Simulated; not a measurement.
# AlB2N3: a trial structure relaxed, part 4 of 4

The task: take a trial cell of AlB2N3 to zero force and stress.

DFT PBE, scalar-relativistic, plane waves, PAW. Earlier steps stand in the parts before.

## 8. Summary of results

The summary covers parts 1 to 4. Changes of volume or cell count from the first structure of part 1.

| quantity | value |
| --- | --- |
| symmetry at the end (tolerance 0.05 Å) | space group Cmmm (No. 65) |
| conventional cell | a = 3.583 Å, b = 6.830 Å, c = 4.659 Å, α = 90.00°, β = 90.00°, γ = 90.00° |
| volume | 9.50 Å³/atom |
| energy over the elements (uncorrected; H, N, O, F and Cl as molecules) | +0.69 eV/atom |
| gap on the mesh | none (metal) |

In words: The space group Cmmm (No. 65) is kept, and the volume per atom shrinks by 5.1 % from the first guess. The formation energy is positive, so the separate elements lie lower. No finished test with a distortion of lower symmetry is shown, so the end may be a saddle point. A spin-polarised run here lost its starting moments, which speaks against magnetism, though one start doesn't rule it out. Other magnetic orders were not searched.

Wall time of the runs with 6 atoms in the input, where recorded: PBE single point (3 runs), 3 to 12 s each; PBE cell relaxation (2 runs), 66 to 99 s each. They ran on one thread of Arm Neoverse V2. Each time covers all that its run computed. The hosts were shared with other jobs. The program was a development build.
